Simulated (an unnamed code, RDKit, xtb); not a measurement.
**Isomers of C2H8AlBrSi, a sample narrowed down**

A sample of isomers of C2H8AlBrSi is drawn. Aim: find which of them has the lowest free energy at 298.15 K, then its properties. The sample is small against all isomers, and the most stable one of this formula need not be in it.

The funnel: GFN2-xTB relaxations, single points with a density functional, relaxations at B3LYP/def2-SVP, harmonic vibrations (at GFN2-xTB), and a last energy at a higher level. All values are calculated.

2 further runs of the same task are left out: 2 set aside as unsound or not needed.

## Step 1: Drawing up candidates

Isomers were taken from a list of plausible structures; this is a sample, not all of them. That gives 4 candidates.

| label | SMILES | spin |
| --- | --- | --- |
| c256 | [SiH3][CH2][AlH][CH2]Br | singlet |
| c474 | [CH3][AlH][C@@H]([SiH3])Br | singlet |
| c585 | [CH3][Al]([SiH3])[CH2]Br | singlet |
| c840 | [CH3][Al]([Br])[CH2][SiH3] | singlet |

Candidates are built by distance geometry, with a force field where one applies, in up to four conformers (letters a to d).

## Step 2: Cheap relaxation of all starts

All 14 starts are relaxed the same way. One of them, c256b (taken from a list of positional isomers, embedded by distance geometry and UFF), in full:

File start.xyz:

```xyz
13
c256b
C     -0.433056    -2.447031    -2.729847
C     -0.970098     0.101900    -0.493024
Al     0.218579    -1.293494    -1.277416
Br    -1.318759    -0.263999     1.365560
Si    -0.875228    -1.361353    -4.173276
H     -1.948763    -0.461751    -3.849823
H     -1.282390    -2.249135    -5.292796
H      0.327714    -0.634678    -4.627348
H      0.374651    -3.162893    -3.029606
H     -1.324130    -3.028390    -2.458250
H      1.707786    -1.457767    -0.649657
H     -0.534288     1.082700    -0.615867
H     -1.932734     0.074593    -1.041725
```

Command:

```console
$ xtb start.xyz --gfn 2 --opt
```

Log, cut to the lines that bear on the results:

```text
* xtb version 6.7.1
[...]
          :  # basis functions                  46          :
[...]
          :  # electrons                        30          :
[...]
          :  Hamiltonian                  GFN2-xTB          :
[...]
          :  net charge                          0          :
          :  unpaired electrons                  0          :
[...]
   *** convergence criteria satisfied after 16 iterations ***
[...]
   *** GEOMETRY OPTIMIZATION CONVERGED AFTER 47 ITERATIONS ***
[...]
   *** convergence criteria satisfied after 3 iterations ***
[...]
         ::                     SUMMARY                     ::
         :::::::::::::::::::::::::::::::::::::::::::::::::::::
         :: total energy             -15.218677177483 Eh    ::
         :: gradient norm              0.000500731803 Eh/a0 ::
         :: HOMO-LUMO gap              3.620458396772 eV    ::
         ::.................................................::
         :: SCC energy               -15.350803846029 Eh    ::
         :: -> isotropic ES            0.042705306397 Eh    ::
         :: -> anisotropic ES          0.001999061341 Eh    ::
         :: -> anisotropic XC         -0.007918031044 Eh    ::
         :: -> dispersion             -0.009645571916 Eh    ::
         :: repulsion energy           0.132126668546 Eh    ::
         :: add. restraining           0.000000000000 Eh    ::
         :: total charge               0.000000000000 e     ::
         :::::::::::::::::::::::::::::::::::::::::::::::::::::
[...]
        15        2.0000           -0.3827450             -10.4150 (HOMO)
        16                         -0.2496956              -6.7946 (LUMO)
[...]
     #   Z          covCN         q      C6AA      α(0)
     1   6 C        3.557    -0.256    26.838     7.559
     2   6 C        3.586    -0.114    23.443     7.022
     3  13 Al       3.389     0.325    94.336    19.792
     4  35 Br       1.675    -0.137   188.852    22.158
     5  14 Si       3.690     0.461    98.194    18.982
     6   1 H        0.917    -0.097     5.471     3.658
     7   1 H        0.917    -0.105     5.761     3.754
     8   1 H        0.916    -0.109     5.898     3.799
     9   1 H        0.924     0.026     2.639     2.541
    10   1 H        0.923     0.043     2.415     2.430
    11   1 H        0.883    -0.158     8.156     4.470
    12   1 H        0.925     0.064     2.155     2.295
    13   1 H        0.925     0.060     2.203     2.321
[...]
     #   Z sym  total        # sym  WBO       # sym  WBO       # sym  WBO
 ---------------------------------------------------------------------------
     1   6 C    3.918 --     3 Al   1.025     9 H    0.922    10 H    0.916
                             5 Si   0.871
     2   6 C    3.685 --    13 H    0.946    12 H    0.945     4 Br   0.882
                             3 Al   0.845
     3  13 Al   3.493 --     1 C    1.025    11 H    0.872     2 C    0.845
                             4 Br   0.401
     4  35 Br   1.323 --     2 C    0.882     3 Al   0.401
     5  14 Si   3.644 --     7 H    0.891     6 H    0.889     8 H    0.883
                             1 C    0.871
     6   1 H    0.991 --     5 Si   0.889
     7   1 H    0.988 --     5 Si   0.891
     8   1 H    0.988 --     5 Si   0.883
     9   1 H    0.999 --     1 C    0.922
[...]
molecular dipole:
                 x           y           z       tot (Debye)
 q only:        0.124       0.264      -0.664
   full:        0.837       0.240      -0.902       3.188
molecular quadrupole (traceless):
[...]
          | TOTAL ENERGY              -15.218677177483 Eh   |
          | GRADIENT NORM               0.000500731803 Eh/α |
          | HOMO-LUMO GAP               3.620458396772 eV   |
           -------------------------------------------------
[...]
```

## Step 3: Distinct minima at GFN2-xTB

14 of the 14 relaxations converged; 2 ended on a minimum already found. 12 distinct structures remain:

| label | start | SMILES after | spin | energy (kcal/mol) | note |
| --- | --- | --- | --- | --- | --- |
| c840b | drawn | [CH3][Al]([Br])[CH2][SiH3] | singlet | 0.0 |  |
| c840d | drawn | [CH3][Al]([Br])[CH2][SiH3] | singlet | 0.0 |  |
| c840c | drawn | [CH3][Al]([Br])[CH2][SiH3] | singlet | 0.1 |  |
| c840a | drawn | [CH3][Al]([Br])[CH2][SiH3] | singlet | 0.4 |  |
| c474d | drawn | [CH3][AlH]1[Br][CH]1[SiH3] ‡ | singlet | 37.8 | bonds changed |
| c474a | drawn | [CH3][AlH]1[Br][CH]1[SiH3] ‡ | singlet | 37.9 | bonds changed |
| c256b | drawn | [SiH3][CH2][AlH]1[CH2][Br]1 ‡ | singlet | 39.5 | bonds changed |
| c256d | drawn | [SiH3][CH2][AlH]1[CH2][Br]1 ‡ | singlet | 39.5 | bonds changed |
| c256c | drawn | [SiH3][CH2][AlH]1[CH2][Br]1 ‡ | singlet | 39.8 | bonds changed |
| c256a | drawn | [SiH3][CH2][AlH]1[CH2][Br]1 ‡ | singlet | 39.8 | bonds changed |
| c585b | drawn | [CH3][Al]1([SiH3])[CH2][Br]1 ‡ | singlet | 48.1 | bonds changed |
| c585a | drawn | [CH3][Al]1([SiH3])[CH2][Br]1 ‡ | singlet | 48.2 | bonds changed |

‡ marks the bonded skeleton alone, with all bonds drawn single: no Lewis structure was assigned that passes a check against the bond lengths.

## Step 4: Single points on the low minima

A choice of the minima (the low ones first, few conformers of a pattern, up to a cap) and the lowest that fell apart get a single point at r2SCAN-D4/def2-SVP on the tight-binding geometry, and one at HF/STO-3G for comparison. The lowest singlets are also tried as triplets at the same geometry (label ending in t). Within 40 kcal/mol but not screened, among others: c840c, c840a. The first, c840b:

File input.yaml:

```yaml
crystal:
  periodic: [false, false, false]
  atoms:
    - {symbol: C, position_ang: [-2.451446, 2.100951, 0.321906]}
    - {symbol: C, position_ang: [-0.967354, -1.152811, 0.039186]}
    - {symbol: Al, position_ang: [-2.338607, 0.145346, 0.653138]}
    - {symbol: Br, position_ang: [-4.007019, -0.733424, 1.923770]}
    - {symbol: Si, position_ang: [0.038097, -1.990262, 1.433148]}
    - {symbol: H, position_ang: [-1.556318, 2.639434, 0.650972]}
    - {symbol: H, position_ang: [-2.571667, 2.336711, -0.741158]}
    - {symbol: H, position_ang: [-3.306043, 2.548793, 0.845143]}
    - {symbol: H, position_ang: [-0.268996, -0.642271, -0.635723]}
    - {symbol: H, position_ang: [-1.430724, -1.952837, -0.555338]}
    - {symbol: H, position_ang: [0.655657, -0.934048, 2.249322]}
    - {symbol: H, position_ang: [1.085585, -2.833613, 0.848867]}
    - {symbol: H, position_ang: [-0.839913, -2.806525, 2.274456]}
basis:
  gaussian:
    orbitals: def2-SVP
output: {orbitals: {seedname: orbitals}}
hamiltonian:
  xc: {name: r2SCAN}
  dispersion: d4
scf:
  lower_state_search: off
```

Command:

```console
$ dft run input.yaml --threads 2 --pin off --max-ram 5220MiB --events-out events.jsonl --progress --plain --runs-dir runs
```

Log, cut to the lines that bear on the results:

```text
Warning: RAYON_NUM_THREADS=2 ignored (pool sized by the plan → 2); use --threads N
Functional definition: r2SCAN
  name "r2SCAN"
[...]
1514 factors; their error is unknown
[...]
mean field -86710.07116698 eV, -3186.5363411894 hartree, gradient 6.8e-6 eV, S^2 0.000000; 0 other end points of the search recorded, 0 dependent functions left out
reference -86710.07117934 eV, -3186.5363416435 hartree; 41, 41 occupied and 95, 95 virtual orbitals, 1514 factors
Total energy: -86710.14853269 eV, -3186.5391843266 hartree
Checks for a lower state left out: stability, starts, cluster_reference, orbital_swaps, neighbouring_geometries, increment
```

Wall time 6.3 s (2 threads of AMD EPYC (Zen 3), shared host).

Relative energies in kcal/mol, each column from its lowest structure that stays in one piece:

| label | SMILES | spin | GFN2-xTB | HF/STO-3G | r2SCAN-D4/def2-SVP |
| --- | --- | --- | --- | --- | --- |
| c840b | [CH3][Al]([Br])[CH2][SiH3] | singlet | 0.0 | 0.0 | 0.0 |
| c840d | [CH3][Al]([Br])[CH2][SiH3] | singlet | 0.0 | 0.5 | 0.3 |
| c256a | [SiH3][CH2][AlH]1[CH2][Br]1 ‡ | singlet | 39.8 | 59.2 | 54.2 |
| c256c | [SiH3][CH2][AlH]1[CH2][Br]1 ‡ | singlet | 39.8 | 59.2 | 54.3 |
| c256d | [SiH3][CH2][AlH]1[CH2][Br]1 ‡ | singlet | 39.5 | 59.3 | 54.4 |
| c256b | [SiH3][CH2][AlH]1[CH2][Br]1 ‡ | singlet | 39.5 | 59.4 | 54.4 |
| c474d | [CH3][AlH]1[Br][CH]1[SiH3] ‡ | singlet | 37.8 | 58.7 | 55.5 |
| c474a | [CH3][AlH]1[Br][CH]1[SiH3] ‡ | singlet | 37.9 | 59.1 | 55.8 |
| c840bt | [CH3][Al]([Br])[CH2][SiH3] | triplet | – | – | 111.3 |
| c256at | [SiH3][CH2][AlH]1[CH2][Br]1 ‡ | triplet | – | – | 159.9 |

‡ marks the bonded skeleton alone, with all bonds drawn single: no Lewis structure was assigned that passes a check against the bond lengths.


## Step 5: Relaxing the best candidates

The first, c840b:

Changes to input.yaml since step 4:

```diff
@@ -17,9 +17,5 @@
 basis:
-  gaussian:
-    orbitals: def2-SVP
-output: {orbitals: {seedname: orbitals}}
-hamiltonian:
-  xc: {name: r2SCAN}
-  dispersion: d4
-scf:
-  lower_state_search: off
+  gaussian: {orbitals: def2-SVP}
+hamiltonian: {xc: {name: B3LYP}}
+scf: {lower_state_search: "off"}
+relax: {f_tol: 0.006}
```

Command:

```console
$ dft run input.yaml --threads 2 --pin off --max-ram 5220MiB --events-out events.jsonl --progress --plain --runs-dir runs
```

Log, cut to the lines that bear on the results:

```text
Warning: RAYON_NUM_THREADS=2 ignored (pool sized by the plan → 2); use --threads N
[...]
Functional definition: B3LYP
  name "B3LYP"
[...]
1431 factors; integrals over basis functions are off by at most 3.6e-4 eV
[...]
mean field -86715.08192789 eV, -3186.7204832563 hartree, gradient 2.0e-6 eV, S^2 0.000000; 0 other end points of the search recorded, 0 dependent functions left out
[...]
reference -86715.08223874 eV, -3186.7204946797 hartree; 41, 41 occupied and 95, 95 virtual orbitals, 1431 factors
relax step   1: F+E_penalty+E_count = -86715.08192789 eV  Δ(F+E_penalty+E_count) = +0.000e0 eV  max|allowed force component| = 7.877e-1 eV/Å  Δτ_max = 0.0000 Å  (14 SCF iters, accepted)
[...]
relax step  11: F+E_penalty+E_count = -86715.16131547 eV  Δ(F+E_penalty+E_count) = -9.303e-4 eV  max|allowed force component| = 5.768e-2 eV/Å  Δτ_max = 0.0861 Å  (17 SCF iters, accepted)
[...]
Atom 4 at     0.082291    -1.738185     1.418970 Å, force    -0.000424     0.000294    -0.000943 eV/Å
Atom 5 at    -1.217832     2.270604     0.465525 Å, force     0.000047    -0.000182     0.000420 eV/Å
Atom 6 at    -2.784764     2.423126    -0.365879 Å, force    -0.001039    -0.000155    -0.000204 eV/Å
Atom 7 at    -2.732628     2.426855     1.402084 Å, force    -0.000442     0.000573     0.001472 eV/Å
Atom 8 at    -0.507697    -0.829718    -0.782638 Å, force    -0.000081    -0.000170     0.000149 eV/Å
Atom 9 at    -1.581157    -2.182630    -0.339455 Å, force    -0.000296     0.000145    -0.000028 eV/Å
Atom 10 at     0.776724    -0.524930     1.950933 Å, force     0.000054    -0.000311    -0.000151 eV/Å
Atom 11 at     1.128163    -2.694315     0.945291 Å, force    -0.000117    -0.000224     0.000294 eV/Å
Atom 12 at    -0.652554    -2.375447     2.552895 Å, force    -0.000002     0.000190     0.000045 eV/Å
Dipole moment:     0.263534     0.188632    -0.237867 e Å
Checks for a lower state left out: stability, starts, cluster_reference, orbital_swaps, neighbouring_geometries, increment
```

Wall time 6.4 min (2 threads of AMD EPYC (Zen 3), shared host).

Energy change by step (eV): 0.0000, -0.0604, -0.0694, -0.0711, -0.0730, -0.0737, -0.0748, -0.0763, -0.0774, -0.0785, -0.0794, -0.0797, -0.0806, -0.0810, -0.0814, -0.0816, -0.0818, -0.0818, -0.0819, -0.0819, -0.0819, -0.0820, -0.0821, -0.0819, -0.0821, -0.0822, -0.0822, -0.0822, -0.0823, -0.0823.

After the run. Bond lengths: C1–Al3 1.953 Å, C2–Al3 1.954 Å, Al3–Br4 2.287 Å, C2–Si5 1.887 Å, C1–H6 1.102 Å, C1–H7 1.105 Å, C1–H8 1.103 Å, C2–H9 1.106 Å, C2–H10 1.104 Å, Si5–H11 1.496 Å, Si5–H12 1.494 Å, Si5–H13 1.494 Å. Some angles: C1–Al3–C2 125.0°, C1–Al3–Br4 117.7°, C2–Al3–Br4 117.3°, Al3–C2–Si5 116.8°, Al3–C1–H6 112.4°, Al3–C1–H7 110.3°, Al3–C1–H8 111.5°, Al3–C2–H9 107.9°, Al3–C2–H10 109.3°, Si5–C2–H9 107.2°.

## Step 6: Ranking at B3LYP/def2-SVP

| label | spin | r2SCAN-D4/def2-SVP (kcal/mol) | B3LYP/def2-SVP, relaxed (kcal/mol) | time | note |
| --- | --- | --- | --- | --- | --- |
| c840b | singlet | 0.0 | 0.0 | 6.4 min |  |
| c256c | singlet | 54.3 | 52.7 | 3.4 min | same minimum as c256a |
| c256a | singlet | 54.2 | 52.7 | 76 s |  |

c840b: Bond lengths: C1–Al3 1.953 Å, C2–Al3 1.954 Å, Al3–Br4 2.287 Å, C2–Si5 1.887 Å, C1–H6 1.102 Å, C1–H7 1.105 Å, C1–H8 1.103 Å, C2–H9 1.106 Å, C2–H10 1.104 Å, Si5–H11 1.496 Å, Si5–H12 1.494 Å, Si5–H13 1.494 Å. Some angles: C1–Al3–C2 125.0°, C1–Al3–Br4 117.7°, C2–Al3–Br4 117.3°, Al3–C2–Si5 116.8°, Al3–C1–H6 112.4°, Al3–C1–H7 110.3°, Al3–C1–H8 111.5°, Al3–C2–H9 107.9°, Al3–C2–H10 109.3°, Si5–C2–H9 107.2°.

c256c: Bond lengths: C1–Al3 1.962 Å, C2–Al3 1.975 Å, C2–Br4 2.039 Å, C1–Si5 1.884 Å, Si5–H6 1.496 Å, Si5–H7 1.495 Å, Si5–H8 1.493 Å, C1–H9 1.108 Å, C1–H10 1.105 Å, Al3–H11 1.582 Å, C2–H12 1.097 Å, C2–H13 1.097 Å. Some angles: C1–Al3–C2 119.8°, Al3–C1–Si5 119.4°, Al3–C2–Br4 86.1°, C1–Al3–H11 122.9°, C2–Al3–H11 117.1°, Al3–C1–H9 106.8°, Al3–C1–H10 108.4°, Si5–C1–H9 106.9°, Si5–C1–H10 108.3°, Al3–C2–H12 121.4°.

c256a: Bond lengths: C1–Al3 1.962 Å, C2–Al3 1.975 Å, C2–Br4 2.039 Å, C1–Si5 1.884 Å, Si5–H6 1.496 Å, Si5–H7 1.494 Å, Si5–H8 1.494 Å, C1–H9 1.105 Å, C1–H10 1.108 Å, Al3–H11 1.582 Å, C2–H12 1.097 Å, C2–H13 1.097 Å. Some angles: C1–Al3–C2 119.8°, Al3–C1–Si5 119.4°, Al3–C2–Br4 86.2°, C1–Al3–H11 122.9°, C2–Al3–H11 117.1°, Al3–C1–H9 108.3°, Al3–C1–H10 107.1°, Si5–C1–H9 108.2°, Si5–C1–H10 106.9°, Al3–C2–H12 121.9°.

## Step 7: Vibrations and thermal terms

The lowest few in one piece go on as finalists. In this search the thermal terms come from GFN2-xTB at its own nearest minimum. The first, c840b:

File start.xyz:

```xyz
13
c840b
C     -2.278276     1.971963     0.506107
C     -1.112157    -1.257543     0.039467
Al    -2.507213     0.032932     0.493252
Br    -4.571647    -0.797267     1.021135
Si     0.082291    -1.738185     1.418970
H     -1.217832     2.270604     0.465525
H     -2.784764     2.423126    -0.365879
H     -2.732628     2.426855     1.402084
H     -0.507697    -0.829718    -0.782638
H     -1.581157    -2.182630    -0.339455
H      0.776724    -0.524930     1.950933
H      1.128163    -2.694315     0.945291
H     -0.652554    -2.375447     2.552895
```

Command:

```console
$ xtb start.xyz --gfn 2 --ohess tight
```

Log, cut to the lines that bear on the results:

```text
* xtb version 6.7.1
[...]
          :  # basis functions                  46          :
[...]
          :  # electrons                        30          :
[...]
          :  Hamiltonian                  GFN2-xTB          :
[...]
          :  net charge                          0          :
          :  unpaired electrons                  0          :
[...]
   *** convergence criteria satisfied after 16 iterations ***
[...]
   *** GEOMETRY OPTIMIZATION CONVERGED AFTER 22 ITERATIONS ***
[...]
   *** convergence criteria satisfied after 3 iterations ***
[...]
         ::                     SUMMARY                     ::
         :::::::::::::::::::::::::::::::::::::::::::::::::::::
         :: total energy             -15.281479980066 Eh    ::
         :: gradient norm              0.000455233284 Eh/a0 ::
         :: HOMO-LUMO gap              4.080910214383 eV    ::
         ::.................................................::
         :: SCC energy               -15.430029523724 Eh    ::
         :: -> isotropic ES            0.046309117024 Eh    ::
         :: -> anisotropic ES          0.002385413035 Eh    ::
         :: -> anisotropic XC         -0.007277590929 Eh    ::
         :: -> dispersion             -0.008431540099 Eh    ::
         :: repulsion energy           0.148549543658 Eh    ::
         :: add. restraining           0.000000000000 Eh    ::
         :: total charge              -0.000000000000 e     ::
         :::::::::::::::::::::::::::::::::::::::::::::::::::::
[...]
        15        2.0000           -0.3849477             -10.4750 (HOMO)
        16                         -0.2349769              -6.3940 (LUMO)
[...]
molecular dipole:
                 x           y           z       tot (Debye)
 q only:        0.899       0.320      -0.261
   full:        1.642       0.775      -0.733       4.977
molecular quadrupole (traceless):
[...]
          | TOTAL ENERGY              -15.281479980073 Eh   |
          | TOTAL ENTHALPY            -15.186517618891 Eh   |
          | TOTAL FREE ENERGY         -15.235376242701 Eh   |
          | GRADIENT NORM               0.000455064573 Eh/α |
[...]
```

## Step 8: Thermal terms of the finalists

As xtb prints them, at 298.15 K, with its own treatment of low modes:

| label | SMILES | spin | lowest mode (cm⁻¹) | zero-point (kcal/mol) | G − E (kcal/mol) |
| --- | --- | --- | --- | --- | --- |
| c840b | [CH3][Al]([Br])[CH2][SiH3] | singlet | 8i | 52.5 | 28.9 |
| c256a | [SiH3][CH2][AlH]1[CH2][Br]1 ‡ | singlet | 23 | 50.4 | 27.9 |

‡ marks the bonded skeleton alone, with all bonds drawn single: no Lewis structure was assigned that passes a check against the bond lengths.

c840b keeps an imaginary mode, a small one that points to a nearly free motion; the harmonic terms are rough for it.

## Step 9: Last filter: a higher level

Single points at CCSD(T)/def2-SVP + MP2/def2-TZVPP - MP2/def2-SVP on the refined geometries decide the order.

c840b, CCSD(T)/def2-SVP:

File input.yaml:

```yaml
crystal:
  periodic: [false, false, false]
  atoms:
    - {symbol: C, position_ang: [-2.278276, 1.971963, 0.506107]}
    - {symbol: C, position_ang: [-1.112157, -1.257543, 0.039467]}
    - {symbol: Al, position_ang: [-2.507213, 0.032932, 0.493252]}
    - {symbol: Br, position_ang: [-4.571647, -0.797267, 1.021135]}
    - {symbol: Si, position_ang: [0.082291, -1.738185, 1.418970]}
    - {symbol: H, position_ang: [-1.217832, 2.270604, 0.465525]}
    - {symbol: H, position_ang: [-2.784764, 2.423126, -0.365879]}
    - {symbol: H, position_ang: [-2.732628, 2.426855, 1.402084]}
    - {symbol: H, position_ang: [-0.507697, -0.829718, -0.782638]}
    - {symbol: H, position_ang: [-1.581157, -2.182630, -0.339455]}
    - {symbol: H, position_ang: [0.776724, -0.524930, 1.950933]}
    - {symbol: H, position_ang: [1.128163, -2.694315, 0.945291]}
    - {symbol: H, position_ang: [-0.652554, -2.375447, 2.552895]}
basis:
  gaussian: {orbitals: def2-SVP}
magnetization: {spin_polarized: false}
correlation: {method: ccsd_t, frozen_orbitals: {Al: 5, Br: 9, H: 0, C: 1, Si: 5}}
```

Command:

```console
$ dft run input.yaml --threads 2 --pin off --max-ram 5220MiB --events-out events.jsonl --progress --plain --runs-dir runs
```

Log, cut to the lines that bear on the results:

```text
Warning: RAYON_NUM_THREADS=2 ignored (pool sized by the plan → 2); use --threads N
Functional definition: HF
  name "HF"
[...]
1336 factors; integrals over basis functions are off by at most 1.2e-3 eV
[...]
mean field -86619.69720871 eV, -3183.2151594805 hartree, gradient 2.5e-6 eV, S^2 0.000000; 0 other end points of the search recorded, 0 dependent functions left out
21 core orbitals not correlated: weight in the atoms' cores, before any rotation towards them, 1.000 or more for the frozen orbitals, at most 0.000 for the correlated occupied ones
reference -86619.69720871 eV, -3183.2151594805 hartree; 20, 20 occupied and 95, 95 virtual orbitals, 1336 factors
second order -18.55245496 eV of doubles, -0.00000000 eV of singles
cycle   1  -19.57412880 eV  change    -1.0e0 eV  update   8.9e-2
[...]
cycle   8  -20.14781295 eV  change   -3.2e-5 eV  update   3.0e-5
perturbative correction -0.52799023 eV, -0.0194032832 hartree
Total energy: -86640.37301189 eV, -3183.9749812330 hartree
```

Wall time 60 s (2 threads of AMD EPYC (Zen 3), shared host); peak memory 0.86 GiB.

(Part 1 of 2 ends here.)
